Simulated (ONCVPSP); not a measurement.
# Protactinium: generating and testing an ONCV potential

Aim: build the potential from the settings below, then test how well it stands in for the atom: other configurations, scattering, ghost states and the plane-wave cutoff that it needs.

Program: ONCVPSP 4.0.1.1 (patched build). Reference atom: PBE, scalar-relativistic, spherical and spin-unpolarised. All values are calculated.

## (1) The design

The settings as typed:

- element: protactinium (Pa, Z = 91)
- type: optimised norm-conserving Vanderbilt (ONCV)
- frozen core: [Xe] 4f14 5d10
- valence charge: 13
- reference configuration: 5f2 6s2 6p6 6d1 7s2
- partial waves: 6s+7s: rc 2.00 bohr, ncon 4, nbas 7, qcut 5 1/bohr, 2 projectors; 6p: rc 2.50 bohr, ncon 5, nbas 8, qcut 6.5 1/bohr, 2 projectors, debl 3.9 Ha; 6d: rc 3.65 bohr, ncon 4, nbas 9, qcut 4.3 1/bohr, 2 projectors, debl 1.6 Ha; 5f: rc 1.30 bohr, ncon 5, nbas 9, qcut 8.3 1/bohr, 2 projectors, debl 3.2 Ha
- local potential: polynomial inside 1.20 bohr (lpopt 5, dvloc0 4 Ha)
- core correction: Teter function, fcfact 5, rcfact 1.6

The nodes and maxima of the atom's own shells, from an earlier all-electron run, set the scale for the radii.

All-electron outer shells of the reference configuration (PBE, scalar-relativistic, ld1.x):

| shell | level (eV) | outermost node (bohr) | outermost maximum (bohr) |
| --- | --- | --- | --- |
| 5d | -93.11 | 0.43 | 0.82 |
| 6s | -45.67 | 0.80 | 1.39 |
| 6p | -22.40 | 0.91 | 1.65 |
| 7s | -4.16 | 1.79 | 3.54 |
| 6d | -2.37 | 1.10 | 2.46 |
| 5f | -2.35 | 0.45 | 1.11 |
| 7p | -1.16 | 2.27 | 5.02 |

## (2) Generating the potential

Pa.dat reads:

```
# ATOM AND REFERENCE CONFIGURATION
# atsym  z   nc   nv     iexc    psfile
  Pa 91.00   13    5        4      upf
#
#   n    l    f
    1    0    2.00
    2    0    2.00
    2    1    6.00
    3    0    2.00
    3    1    6.00
    3    2   10.00
    4    0    2.00
    4    1    6.00
    4    2   10.00
    4    3   14.00
    5    0    2.00
    5    1    6.00
    5    2   10.00
    5    3    2.00
    6    0    2.00
    6    1    6.00
    6    2    1.00
    7    0    2.00
#
# PSEUDOPOTENTIAL AND OPTIMIZATION
# lmax
    3
#
#   l,   rc,      ep,       ncon, nbas, qcut
    0    2.00    0.00    4    7    5.00
    1    2.50    0.00    5    8    6.50
    2    3.65    0.00    4    9    4.30
    3    1.30    0.00    5    9    8.30
#
# LOCAL POTENTIAL
# lloc, lpopt,  rc(5),   dvloc0
    4    5    1.20    4.00
#
# VANDERBILT-KLEINMAN-BYLANDER PROJECTORs
# l, nproj, debl
    0    2    1.20
    1    2    3.90
    2    2    1.60
    3    2    3.20
#
# MODEL CORE CHARGE
# icmod, fcfact, rcfact
    3    5.00    1.60
#
# LOG DERIVATIVE ANALYSIS
# epsh1, epsh2, depsh
   -3.00    5.00    0.02
#
# OUTPUT GRID
# rlmax, drl
    6.00    0.01
#
# TEST CONFIGURATIONS
# ncnf
    4
# nvcnf
#   n    l    f
    5
    5    3    2.00
    6    0    2.00
    6    1    6.00
    6    2    1.00
    7    0    1.00
#
    5
    5    3    2.00
    6    0    2.00
    6    1    6.00
    6    2    1.00
    7    0    0.00
#
    5
    5    3    2.00
    6    0    2.00
    6    1    6.00
    6    2    0.00
    7    0    0.00
#
    5
    5    3    2.00
    6    0    2.00
    6    1    6.00
    6    2    2.00
    7    0    0.00
#
```

The run is started by

```
$ oncvpsp.x < Pa.dat > Pa.out
```

The output, Pa.out (without the consistency checks and plot data):

```text
ONCVPSP  (Optimized Norm-Conservinng Vanderbilt PSeudopotential)
scalar-relativistic version 4.0.1.1, modified

#   n    l    f        energy (Ha)
    1    0    2.00    -4.1546853E+03
    2    0    2.00    -7.7355449E+02
    2    1    6.00    -6.4460780E+02
    3    0    2.00    -1.9454689E+02
    3    1    6.00    -1.5866948E+02
    3    2   10.00    -1.2712722E+02
    4    0    2.00    -4.9199858E+01
    4    1    6.00    -3.7481585E+01
    4    2   10.00    -2.5541853E+01
    4    3   14.00    -1.2821081E+01
    5    0    2.00    -1.0828283E+01
    5    1    6.00    -7.2366864E+00
    5    2   10.00    -3.4216889E+00
    5    3    2.00    -8.6325789E-02
    6    0    2.00    -1.6784962E+00
    6    1    6.00    -8.2314797E-01
    6    2    1.00    -8.6940011E-02
    7    0    2.00    -1.5294154E-01

Reference configufation results
  iterations    26
  all-electron total energy (Ha)   -2.72059121D+04

Begin loop to  construct optimized pseudo wave functions
and semi-local pseudopoentials for all angular momenta

Calculating optimized projector #   1

 for l=   0

    Fraction of norm inside rc  0.853471
    Optimizing pswf for qcut=   4.99 a_B^-1,  ecut=  12.46 Ha
    Residual kinetic energy error=  2.99D-04 Ha

    Energy error per electron        Cutoff
         Ha          eV             Ha
         0.01000     0.27211        8.78
         0.00100     0.02721       11.24
         0.00010     0.00272       22.26
         0.00001     0.00027       32.61

Calculating optimized projector #   2

 for l=   0

    Fraction of norm inside rc  0.048202
    Optimizing pswf for qcut=   4.99 a_B^-1,  ecut=  12.46 Ha
    Residual kinetic energy error=  1.24D-04 Ha

    Energy error per electron        Cutoff
         Ha          eV             Ha
         0.01000     0.27211        7.23
         0.00100     0.02721       10.30
         0.00010     0.00272       13.12
         0.00001     0.00027       28.54

   Wellstate for l =  1  n =  9
     eigenvalue =   3.0769
     asymptotic potential =   3.5769
     half-point radius =  4.3261

Calculating optimized projector #   1

 for l=   1

    Fraction of norm inside rc  0.853064
    Optimizing pswf for qcut=   6.50 a_B^-1,  ecut=  21.09 Ha
    Residual kinetic energy error=  5.46D-07 Ha

    Energy error per electron        Cutoff
         Ha          eV             Ha
         0.01000     0.27211       10.39
         0.00100     0.02721       13.89
         0.00010     0.00272       16.51
         0.00001     0.00027       18.73

Calculating optimized projector #   2

 for l=   1

    Fraction of norm inside rc  0.161767
    Optimizing pswf for qcut=   6.50 a_B^-1,  ecut=  21.09 Ha
    Residual kinetic energy error=  1.75D-06 Ha

    Energy error per electron        Cutoff
         Ha          eV             Ha
         0.01000     0.27211       12.30
         0.00100     0.02721       15.75
         0.00010     0.00272       18.22
         0.00001     0.00027       19.83

   Wellstate for l =  2  n =  9
     eigenvalue =   1.5131
     asymptotic potential =   2.0131
     half-point radius =  6.9223

Calculating optimized projector #   1

 for l=   2

    Fraction of norm inside rc  0.664931
    Optimizing pswf for qcut=   4.30 a_B^-1,  ecut=   9.26 Ha
    Residual kinetic energy error=  5.55D-09 Ha

    Energy error per electron        Cutoff
         Ha          eV             Ha
         0.01000     0.27211        3.25
         0.00100     0.02721        4.65
         0.00010     0.00272        5.84
         0.00001     0.00027        6.79

Calculating optimized projector #   2

 for l=   2

    Fraction of norm inside rc  0.230302
    Optimizing pswf for qcut=   4.30 a_B^-1,  ecut=   9.26 Ha
    Residual kinetic energy error=  1.02D-07 Ha

    Energy error per electron        Cutoff
         Ha          eV             Ha
         0.01000     0.27211        4.30
         0.00100     0.02721        5.65
         0.00010     0.00272        6.54
         0.00001     0.00027        7.22

   Wellstate for l =  3  n =  7
     eigenvalue =   3.1137
     asymptotic potential =   3.6137
     half-point radius =  3.1616

Calculating optimized projector #   1

 for l=   3

    Fraction of norm inside rc  0.428107
    Optimizing pswf for qcut=   8.29 a_B^-1,  ecut=  34.36 Ha
    Residual kinetic energy error=  2.00D-02 Ha

    Energy error per electron        Cutoff
         Ha          eV             Ha
         0.01000     0.27211       38.88
         0.00100     0.02721      164.12
         0.00010     0.00272      195.06
         0.00001     0.00027      213.61

Calculating optimized projector #   2

 for l=   3

    Fraction of norm inside rc  0.080923
    Optimizing pswf for qcut=   8.29 a_B^-1,  ecut=  34.36 Ha
    Residual kinetic energy error=  2.23D-02 Ha

    Energy error per electron        Cutoff
         Ha          eV             Ha
         0.01000     0.27211       37.78
         0.00100     0.02721       64.91
         0.00010     0.00272      117.93
         0.00001     0.00027      182.80

Construct Vanderbilt / Kleinmman-Bylander projectors

B matrix Hermiticity error, ll=   0
   1   2    1.4572E-04

  Orthonormal projector coefficients  1.0907E+01  1.3586E+00

B matrix Hermiticity error, ll=   1
   1   2    3.5778E-04

  Orthonormal projector coefficients  9.7032E+00  1.1296E+00

B matrix Hermiticity error, ll=   2
   1   2    6.0792E-05

  Orthonormal projector coefficients  4.5843E+00  3.3811E-01

B matrix Hermiticity error, ll=   3
   1   2   -5.1205E-04

  Orthonormal projector coefficients -1.3942E+01 -4.2076E+00

Model core correction analysis
  based on d2Exc/dn_idn_j

d2excae - all-electron derivatives

   -1.439192D-02   -1.606117D-02   -1.333826D-02   -6.117152D-03
   -3.433725D-03
   -1.606089D-02   -2.346660D-02   -1.869007D-02   -4.873242D-03
   -1.491328D-03
   -1.333794D-02   -1.869001D-02   -2.047162D-02   -9.617827D-03
   -3.097723D-03
   -6.116829D-03   -4.873097D-03   -9.617701D-03   -1.620255D-02
   -1.580491D-02
   -3.432990D-03   -1.491086D-03   -3.096939D-03   -1.580213D-02
   -2.219488D-02

d2excps - pseudofunction derivatives with no core correction

   -3.294449D-02   -2.844688D-02   -1.850304D-02   -7.109028D-03
   -4.740435D-03
   -2.844849D-02   -3.112408D-02   -2.243876D-02   -6.017976D-03
   -2.285343D-03
   -1.850267D-02   -2.243929D-02   -2.212076D-02   -1.003304D-02
   -3.491116D-03
   -7.108720D-03   -6.017950D-03   -1.003292D-02   -1.612013D-02
   -1.591422D-02
   -4.740201D-03   -2.285221D-03   -3.490317D-03   -1.591143D-02
   -2.229280D-02

rms 2nd derivative error    5.670390E-03

rmatch, rhocmatch    1.2728    4.0433

Teter function model core charge with specified parameters

d2excps - pseudofunction derivatives with core correction

   -1.536451D-02   -1.490067D-02   -1.175320D-02   -5.791017D-03
   -3.542637D-03
   -1.490065D-02   -1.766465D-02   -1.442677D-02   -4.585499D-03
   -1.417564D-03
   -1.175310D-02   -1.442671D-02   -1.600907D-02   -8.503527D-03
   -3.094375D-03
   -5.790844D-03   -4.585395D-03   -8.503469D-03   -1.524213D-02
   -1.556949D-02
   -3.541982D-03   -1.417369D-03   -3.093728D-03   -1.556655D-02
   -2.192452D-02

rms 2nd derivative error    2.025772E-03

Pseudoatom total energy  -43.531663

Diagnostic tests using Vanderbilt-Kleinman-Bylander pseudopotentials
  1 or more projectors used as specified by nproj input data

   l    rcore       rmatch      e in        delta e   norm test  slope test

   0   2.0054200   2.0663089  -1.6784962  -0.0000013   1.0001421   1.0001474
   0   2.0054200   2.0663089  -0.1529415   0.0000028   1.0000465   1.0000405

   1   2.5022496   2.5782233  -0.8231480  -0.0000014   1.0000484   1.0000527
   1   2.5022496   2.5782233   3.0768520   0.0000242   1.0000486   1.0000486

   2   3.6694535   3.7808660  -0.0869400  -0.0000001   1.0000166   1.0000187
   2   3.6694535   3.7808660   1.5130600   0.0000050   1.0001028   1.0001028

   3   1.3036191   1.3431998  -0.0863258   0.0000437   1.0001447   1.0000420
   3   1.3036191   1.3431998   3.1136742  -0.0000322   1.0006733   1.0006733

 Testing for bound ghosts
   n   l    E NL Schr. Eq   E Basis Diag.   E Cutoff

       0                       -5.312827     47.12  WARNING - GHOST(-)
   1   0       -1.678498       -1.678490     47.12
   2   0       -0.152939       -0.098327     47.12

   2   1       -0.823149       -0.823138     48.51

   3   2       -0.086940       -0.086614     32.91

   4   3       -0.086282       -0.066688    289.87

 Testing for highly-localized positive-energy ghosts
       l    <radius>/rc     E Basis Diag.   E Cutoff

       1        0.285093        2.237174     48.51  WARNING - GHOST(+)

Test configuration 0

   n   l     f        eae           eps        diff
   1   0  2.0000-4154.68530992
   2   0  2.0000 -773.55449101
   2   1  6.0000 -644.60780147
   3   0  2.0000 -194.54688727
   3   1  6.0000 -158.66947650
   3   2 10.0000 -127.12722405
   4   0  2.0000  -49.19985823
   4   1  6.0000  -37.48158467
   4   2 10.0000  -25.54185322
   4   3 14.0000  -12.82108057
   5   0  2.0000  -10.82828321
   5   1  6.0000   -7.23668636
   5   2 10.0000   -3.42168886
   5   3  2.0000   -0.08632579   -0.08628209    4.37D-05
   6   0  2.0000   -1.67849623   -1.67849755   -1.32D-06
   6   1  6.0000   -0.82314797   -0.82314937   -1.40D-06
   6   2  1.0000   -0.08694001   -0.08694008   -6.63D-08
   7   0  2.0000   -0.15294154   -0.15293875    2.79D-06

    Total energies and differences
      AE_ref= -2.72059121D+04  AE_tst= -2.72059121D+04  dif=  0.00D+00
      PS_ref= -4.35316628D+01  PS_tst= -4.35316628D+01  dif=  5.68D-14
      PSP excitation error= -5.68D-14

Test configuration 1

   n   l     f        eae           eps        diff
   1   0  2.0000-4154.90484182
   2   0  2.0000 -773.77307623
   2   1  6.0000 -644.82640850
   3   0  2.0000 -194.76509858
   3   1  6.0000 -158.88768961
   3   2 10.0000 -127.34542134
   4   0  2.0000  -49.41815197
   4   1  6.0000  -37.69987797
   4   2 10.0000  -25.76012630
   4   3 14.0000  -13.03931303
   5   0  2.0000  -11.04646966
   5   1  6.0000   -7.45489924
   5   2 10.0000   -3.63992666
   5   3  2.0000   -0.30351934   -0.30367421   -1.55D-04
   6   0  2.0000   -1.89764800   -1.89763328    1.47D-05
   6   1  6.0000   -1.04214808   -1.04187481    2.73D-04
   6   2  1.0000   -0.28714305   -0.28715371   -1.07D-05
   7   0  1.0000   -0.33524932   -0.33549316   -2.44D-04

    Total energies and differences
      AE_ref= -2.72059121D+04  AE_tst= -2.72056700D+04  dif=  2.42D-01
      PS_ref= -4.35316628D+01  PS_tst= -4.32893099D+01  dif=  2.42D-01
      PSP excitation error= -2.24D-04

Test configuration 2

   n   l     f        eae           eps        diff
   1   0  2.0000-4155.16060262
   2   0  2.0000 -774.02761036
   2   1  6.0000 -645.08096444
   3   0  2.0000 -195.01908054
   3   1  6.0000 -159.14167013
   3   2 10.0000 -127.59939485
   4   0  2.0000  -49.67216155
   4   1  6.0000  -37.95387320
   4   2 10.0000  -26.01408743
   4   3 14.0000  -13.29321723
   5   0  2.0000  -11.30010344
   5   1  6.0000   -7.70848227
   5   2 10.0000   -3.89339336
   5   3  2.0000   -0.55399868   -0.55498435   -9.86D-04
   6   0  2.0000   -2.15114601   -2.15158438   -4.38D-04
   6   1  6.0000   -1.29344653   -1.29328777    1.59D-04
   6   2  1.0000   -0.51443198   -0.51502982   -5.98D-04

    Total energies and differences
      AE_ref= -2.72059121D+04  AE_tst= -2.72052355D+04  dif=  6.77D-01
      PS_ref= -4.35316628D+01  PS_tst= -4.28539301D+01  dif=  6.78D-01
      PSP excitation error= -1.04D-03

Test configuration 3

psatom: WARNING lschvkbb convergence error n,l,iter=   4   3   3
ea(ii),et,emin,emax -8.628209E-02 -9.491030E-02 -9.491030E-02 -9.491030E-02
run_config: WARNING for fully non-local PS atom, stg. 1
 WARNING no output for configuration 4

Test configuration 4

   n   l     f        eae           eps        diff
   1   0  2.0000-4154.86222853
   2   0  2.0000 -773.72863055
   2   1  6.0000 -644.78196213
   3   0  2.0000 -194.72137516
   3   1  6.0000 -158.84397876
   3   2 10.0000 -127.30151346
   4   0  2.0000  -49.37463701
   4   1  6.0000  -37.65634701
   4   2 10.0000  -25.71655104
   4   3 14.0000  -12.99580445
   5   0  2.0000  -11.00300561
   5   1  6.0000   -7.41128077
   5   2 10.0000   -3.59560988
   5   3  2.0000   -0.26130004   -0.26270924   -1.41D-03
   6   0  2.0000   -1.85240458   -1.85320893   -8.04D-04
   6   1  6.0000   -1.00093819   -1.00011066    8.28D-04
   6   2  2.0000   -0.25908092   -0.25864078    4.40D-04

    Total energies and differences
      AE_ref= -2.72059121D+04  AE_tst= -2.72056185D+04  dif=  2.94D-01
      PS_ref= -4.35316628D+01  PS_tst= -4.32370244D+01  dif=  2.95D-01
      PSP excitation error= -1.02D-03
```

It took 8.9 s on 1 thread of Neoverse-N1, shared host.

Partial waves on a coarse radial grid (AE all-electron, PS pseudo):

```
r (bohr)    6s AE   6s PS
   0.182   0.1159  0.0216
   0.365  -0.0011  0.0907
   0.548  -0.5492  0.2295
   0.730  -0.2150  0.4242
   0.912   0.3637  0.6372
   1.095   0.7804  0.8215
   1.277   0.9644  0.9332
   1.460   0.9780  0.9523
   1.642   0.8935  0.8856
   1.825   0.7655  0.7648
   2.007   0.6292  0.6291
   2.190   0.5016  0.5015
   2.372   0.3920  0.3919
   2.555   0.3012  0.3012
   2.738   0.2287  0.2287
   2.920   0.1724  0.1724
   3.102   0.1291  0.1290
   3.285   0.0960  0.0959
   3.468   0.0710  0.0710
   3.650   0.0525  0.0525
   3.832   0.0387  0.0387
   4.015   0.0284  0.0283
   4.198   0.0208  0.0207
   4.380   0.0152  0.0152
   4.562   0.0111  0.0111
   4.745   0.0081  0.0081
```

Densities times 4π (e/bohr³); a dash where the program caps the true core:

```
r (bohr)  pseudo valence  true core  model core
   0.182         0.03235          –       19.71
   0.548            1.26          –       16.05
   0.912           3.709          –       10.59
   1.277           3.915      3.949        5.53
   1.642           2.691       0.46       2.211
   2.007           1.337    0.05274      0.6326
   2.372          0.6127   0.006116       0.112
   2.738          0.3003  0.0007167    0.007691
   3.102          0.1673   8.66e-05   3.931e-05
   3.468          0.1038  1.053e-05   0.0003981
   3.832         0.06885  1.351e-06   5.944e-05
   4.198         0.04671      2e-07   6.339e-06
   4.562         0.03186          0   1.731e-05
```

## (3) The configuration tests of the same run

1 test gave no usable energy difference (5f2 6s2 6p6 6d0 7s0).

Energies count from the reference configuration 5f2 6s2 6p6 6d1 7s2; the error is all-electron less pseudo.

| valence configuration | charge | ΔE all-electron (eV) | error AE − PS (meV) |
| --- | --- | --- | --- |
| 5f2 6s2 6p6 6d1 7s1 | +1 | 6.589 | -6.1 |
| 5f2 6s2 6p6 6d1 7s0 | +2 | 18.414 | -28 |
| 5f2 6s2 6p6 6d2 7s0 | +1 | 7.990 | -28 |

## (4) Logarithmic derivatives

Taken from the files of the generation run. The phase is arctan(r·R′/R) of the radial function R, unwrapped, with energies in Ha. A pole is an energy at which the radial function vanishes at the test radius. The pseudo phase is shifted by a multiple of π to meet the all-electron one at the reference energy. Levels narrower than the energy grid can be missing from the poles. The last column is the largest difference on the grid between −0.5 and +0.5 Ha.

| channel | radius (bohr) | reference (Ha) | poles AE | poles PS | window around the reference with phases within 0.05 rad (Ha) | largest difference near zero (rad) |
| --- | --- | --- | --- | --- | --- | --- |
| s | 2.03 | -0.15 | -0.94 | -0.94 | the whole range | 0.000 |
| p | 2.53 | -0.82 | -0.41, 4.05 | -0.41, 2.22, 4.06 | below 2.2 | 0.002 |
| d | 3.71 | -0.09 | 0.14, 1.95, 4.79 | 0.14, 1.95, 3.01 | below 2.6 | 0.000 |
| f | 1.32 | -0.09 | 2.69 | 2.69 | the whole range | 0.000 |

Phases (rad) along the scan:

```
E (Ha)    p AE    p PS    s AE    s PS
 -2.98   1.336   1.336   1.013   1.013
 -2.54   1.296   1.296   0.578   0.578
 -2.10   1.226   1.226  -0.666  -0.666
 -1.66   1.059   1.058  -1.299  -1.299
 -1.22   0.174   0.172  -1.500  -1.500
 -0.78  -1.326  -1.326  -1.604  -1.604
 -0.34  -1.597  -1.597  -1.679  -1.679
  0.10  -1.732  -1.733  -1.750  -1.750
  0.54  -1.885  -1.888  -1.835  -1.835
  0.98  -2.231  -2.243  -1.962  -1.963
  1.42  -3.440  -3.475  -2.208  -2.210
  1.86  -4.260  -4.272  -2.812  -2.823
  2.30  -4.482  -7.612  -3.742  -3.759
  2.74  -4.580  -7.721  -4.204  -4.215
  3.18  -4.638  -7.779  -4.396  -4.404
  3.62  -4.679  -7.820  -4.496  -4.504
  4.06  -4.713  -7.854  -4.559  -4.566
  4.50  -4.744  -7.886  -4.602  -4.610
  4.94  -4.778  -7.920  -4.635  -4.644
```

## (5) Convergence and ghost test

Read off the output, the cutoffs (Ha) at which the residual kinetic energy of the hardest occupied pseudo-wave falls to 1 and 0.1 mHa per electron: 164 Ha and 195 Ha.

The program's own ghost test: GHOST(-) flagged for s at -144.6 eV; GHOST(+) flagged for p at 60.9 eV.

Cutoff (Ha) at which the first wave of each channel reaches a given error (Ha per electron):

```
  error     s     p    d      f
1.0e-02   8.8  10.4  3.3   38.9
3.2e-03  10.1  12.3  3.9   94.8
1.0e-03  11.2  13.9  4.6  164.1
3.2e-04  12.4  15.3  5.2  183.1
1.0e-04  22.3  16.5  5.8  195.1
3.2e-05  29.2  17.8  6.3  204.8
1.0e-05  32.6  18.7  6.8  213.6
```

## (6) What came out

| quantity | value |
| --- | --- |
| cutoffs for 1 and 0.1 mHa per electron, occupied waves | 164 Ha and 195 Ha |
| bound ghosts | s at -144.57 eV |
| GHOST(+) flags | p at 61 eV |
| largest test error (AE − PS) | -28 meV, for 5f2 6s2 6p6 6d1 7s0 (1 test unsolved) |
| largest phase difference near zero energy, channels read | 0.002 rad |
| rms error of d²Exc/dn², without and with the model core | 5.67 and 2.03 mHa |

It has a bound ghost (s), a state that the atom doesn't have, and that rules the file out. The worst unpolarised test, 5f2 6s2 6p6 6d1 7s0, is off by 28 meV on 18.4 eV; by total energies transferability rates as fair where solved. Of the tests 1 gave no usable energy difference, which is a warning in itself. It counts as very hard, with 164 Ha needed at the looser tolerance. At the looser tolerance the 5f wave is the slowest; 6p needs 14 Ha. Near zero energy the phases of the channels with partial waves agree within 0.002 rad. The program also flags highly localised states, GHOST(+) (p). All of this concerns the isolated atom, not yet a solid.
